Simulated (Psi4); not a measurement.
**CCSD/6-31G(d) (spherical functions) run of SiNH4ClO (SMILES N[SiH](O)Cl)**

Aim: the vertical singlet–triplet gap of SiNH4ClO at CCSD/6-31G* (spherical functions), from 2 runs. 

Program for the calculation: Psi4 1.11.

### 1 Starting point

The species is SiNH4ClO (8 atoms), meant as a singlet with charge 0. SMILES: `N[SiH](O)Cl`. The coordinates come from a PBE0-D4/def2-TZVP relaxation. This is one conformer, not always the lowest.

Bond lengths: N1–Si2 1.700 Å, Si2–O3 1.631 Å, Si2–Cl4 2.058 Å, N1–H5 1.006 Å, N1–H6 1.007 Å, Si2–H7 1.474 Å, O3–H8 0.960 Å. Angles: N1–Si2–O3 111.2°, N1–Si2–Cl4 104.5°, O3–Si2–Cl4 112.6°, N1–Si2–H7 117.4°, O3–Si2–H7 103.8°, Cl4–Si2–H7 107.5°, Si2–N1–H5 120.7°, Si2–N1–H6 121.4°, Si2–O3–H8 116.7°, H5–N1–H6 112.4°.

### 2 A single-point energy at CCSD/6-31G(d) (spherical functions)

File clh4nosi.xyz:

```xyz
8
ClH4NOSi
N     -0.749800     0.885600    -0.289000
Si     0.524400    -0.226200    -0.115300
O      0.551300    -0.861300     1.386900
Cl     0.173100    -1.641600    -1.566900
H     -1.217200     0.998000    -1.172700
H     -0.806900     1.712400     0.283000
H      1.896700     0.277200    -0.308600
H     -0.279500    -1.201200     1.726700
```

File run_ase.py:

```python
import numpy as np
from ase.calculators.psi4 import Psi4
from ase.io import read

a = read('clh4nosi.xyz')
calc = Psi4(atoms=a, method='ccsd', basis='6-31G*', memory='2200MB', num_threads=1, charge=0, multiplicity=1, label='calc')
calc.psi4.set_options({'puream': True, 'e_convergence': 1e-09, 'd_convergence': 1e-08, 'scf_type': 'pk', 'num_frozen_docc': 12})
a.calc = calc

print(f'energy: {a.get_potential_energy():.6f} eV')
```

On the command line:

```console
$ python run_ase.py
```

calc.dat:

```text
[...]
  Running in c1 symmetry.
[...]
  Nuclear repulsion =  228.759091773363366
[...]
  Multiplicity = 1
[...]
  Nalpha       = 25
  Nbeta        = 25
[...]
    Number of basis functions: 72
[...]
   @RHF iter   1:  -880.02460910204888   -5.53051e-01   7.55310e-03 DIIS/ADIIS
[...]
   @RHF iter  12:  -880.16208910598448   -3.41061e-13   2.70993e-09 DIIS
[...]
    Orbital Energies [Eh]
    ---------------------
    Doubly Occupied:
       1A   -104.798957     2A    -68.834892     3A    -20.572328
       4A    -15.553872     5A    -10.541242     6A     -8.009315
       7A     -8.006925     8A     -8.006860     9A     -6.185549
      10A     -4.293344    11A     -4.292181    12A     -4.291037
      13A     -1.356030    14A     -1.158569    15A     -1.087828
      16A     -0.763284    17A     -0.683921    18A     -0.668442
      19A     -0.579595    20A     -0.577817    21A     -0.529326
      22A     -0.501478    23A     -0.461159    24A     -0.453790
      25A     -0.424547
[...]
  @RHF Final Energy:  -880.16208910598448
   => Energetics <=
    Nuclear Repulsion Energy =            228.7590917733633660
    One-Electron Energy =               -1672.5777894200077753
    Two-Electron Energy =                 563.6566085406600450
    Total Energy =                       -880.1620891059844780
[...]
 Multipole Moments:
 ------------------------------------------------------------------------------------
     Multipole            Electronic (a.u.)      Nuclear  (a.u.)        Total (a.u.)
 ------------------------------------------------------------------------------------
 L = 1.  Multiply by 2.5417464519 to convert [e a0] to [Debye]
 Dipole X            :          0.3773300           -1.0728176           -0.6954876
 Dipole Y            :         -4.1039967            5.0317101            0.9277135
 Dipole Z            :         -2.7904669            3.0944870            0.3040201
 Magnitude           :                                                    1.1986590
[...]
      * MP2 total energy                      = -880.707517705356281
[...]
      * CCSD total energy                     = -880.742687572858927
```

The script printed:

```text
energy: -23966.229260 eV
```

Wall time 14 s (1 thread of AMD EPYC 7R43 (Zen 3), shared host); peak memory 0.36 GiB.

### 3 The triplet, same level

File job.in:

```
memory 2200 mb

molecule {
  0 3
  N     -0.749800     0.885600    -0.289000
  Si     0.524400    -0.226200    -0.115300
  O      0.551300    -0.861300     1.386900
  Cl     0.173100    -1.641600    -1.566900
  H     -1.217200     0.998000    -1.172700
  H     -0.806900     1.712400     0.283000
  H      1.896700     0.277200    -0.308600
  H     -0.279500    -1.201200     1.726700
  units angstrom
  symmetry c1
}

set basis 6-31G*
set reference uhf
set puream true
set e_convergence 1e-09
set d_convergence 1e-08
set scf_type pk
set num_frozen_docc 12
set maxiter 100

e_tot, wfn = energy("ccsd", return_wfn=True)
```

On the command line:

```console
$ psi4 -n 1 job.in job.out
```

job.out:

```text
[...]
  Running in c1 symmetry.
[...]
  Nuclear repulsion =  228.759091773363366
[...]
  Multiplicity = 3
[...]
  Nalpha       = 26
  Nbeta        = 24
[...]
    Number of basis functions: 72
[...]
   @UHF iter   1:  -879.64163196556842   -1.70074e-01   7.71337e-03 DIIS/ADIIS
[...]
   @UHF iter  25:  -879.90453953084398   -5.11591e-12   8.42690e-09 DIIS
[...]
   @S^2 Observed:                2.007541602E+00
[...]
    Orbital Energies [Eh]
    ---------------------
    Alpha Occupied:
       1A   -104.814867     2A    -68.865384     3A    -20.586628
       4A    -15.696477     5A    -10.557076     6A     -8.025044
       7A     -8.022821     8A     -8.022593     9A     -6.218917
      10A     -4.326815    11A     -4.325117    12A     -4.323726
      13A     -1.375388    14A     -1.328827    15A     -1.108407
      16A     -0.811896    17A     -0.786915    18A     -0.735988
      19A     -0.675909    20A     -0.611709    21A     -0.578324
      22A     -0.559493    23A     -0.516463    24A     -0.477365
      25A     -0.471664    26A     -0.098834
    Alpha Virtual:
[...]
  @UHF Final Energy:  -879.90453953084398
   => Energetics <=
    Nuclear Repulsion Energy =            228.7590917733633660
    One-Electron Energy =               -1670.5781374709231386
    Two-Electron Energy =                 561.9145061667159098
    Total Energy =                       -879.9045395308439765
  UHF NO Occupations:
  HONO-2 :   24  A 1.9975333
  HONO-1 :   25  A 1.0000000
[...]
 Multipole Moments:
 ------------------------------------------------------------------------------------
     Multipole            Electronic (a.u.)      Nuclear  (a.u.)        Total (a.u.)
 ------------------------------------------------------------------------------------
 L = 1.  Multiply by 2.5417464519 to convert [e a0] to [Debye]
 Dipole X            :          0.3823704           -1.0728176           -0.6904472
 Dipole Y            :         -4.8541972            5.0317101            0.1775129
 Dipole Z            :         -2.9771244            3.0944870            0.1173626
 Magnitude           :                                                    0.7224972
[...]
      * MP2 total energy                      = -880.425989881921623
[...]
      * CCSD total energy                     = -880.467824295307992
[...]
```

Run time: 35 s. Hardware: 1 thread of AMD EPYC 7R43 (Zen 3), shared host; peak memory 0.37 GiB.

### 4 Results

Level: CCSD/6-31G* (spherical functions), 12 core orbitals frozen.

| quantity | value |
| --- | --- |
| singlet: total energy | -880.74269 Eh |
| singlet: HOMO energy (Hartree–Fock orbitals) | -11.55 eV |
| singlet: LUMO energy (Hartree–Fock orbitals) | 4.81 eV |
| singlet: HOMO–LUMO gap (Hartree–Fock orbitals) | 16.36 eV |
| singlet: correlation energy (12 core orbitals frozen) | -580.6 mEh |
| singlet: T1 diagnostic | 0.010 |
| triplet: total energy | -880.46782 Eh |
| triplet: HOMO energy (Hartree–Fock orbitals) (highest over α and β) | -2.69 eV |
| triplet: LUMO energy (Hartree–Fock orbitals) (lowest over α and β) | -0.41 eV |
| triplet: correlation energy (12 core orbitals frozen) | -563.3 mEh |
| triplet: ⟨S²⟩ of the reference determinant | 2.008 |
| triplet: T1 diagnostic | 0.026 |
| vertical energy of the triplet above the singlet | 7.479 eV |

**Reading.** At this shape the triplet lies 7.48 eV (172 kcal/mol) above the singlet.
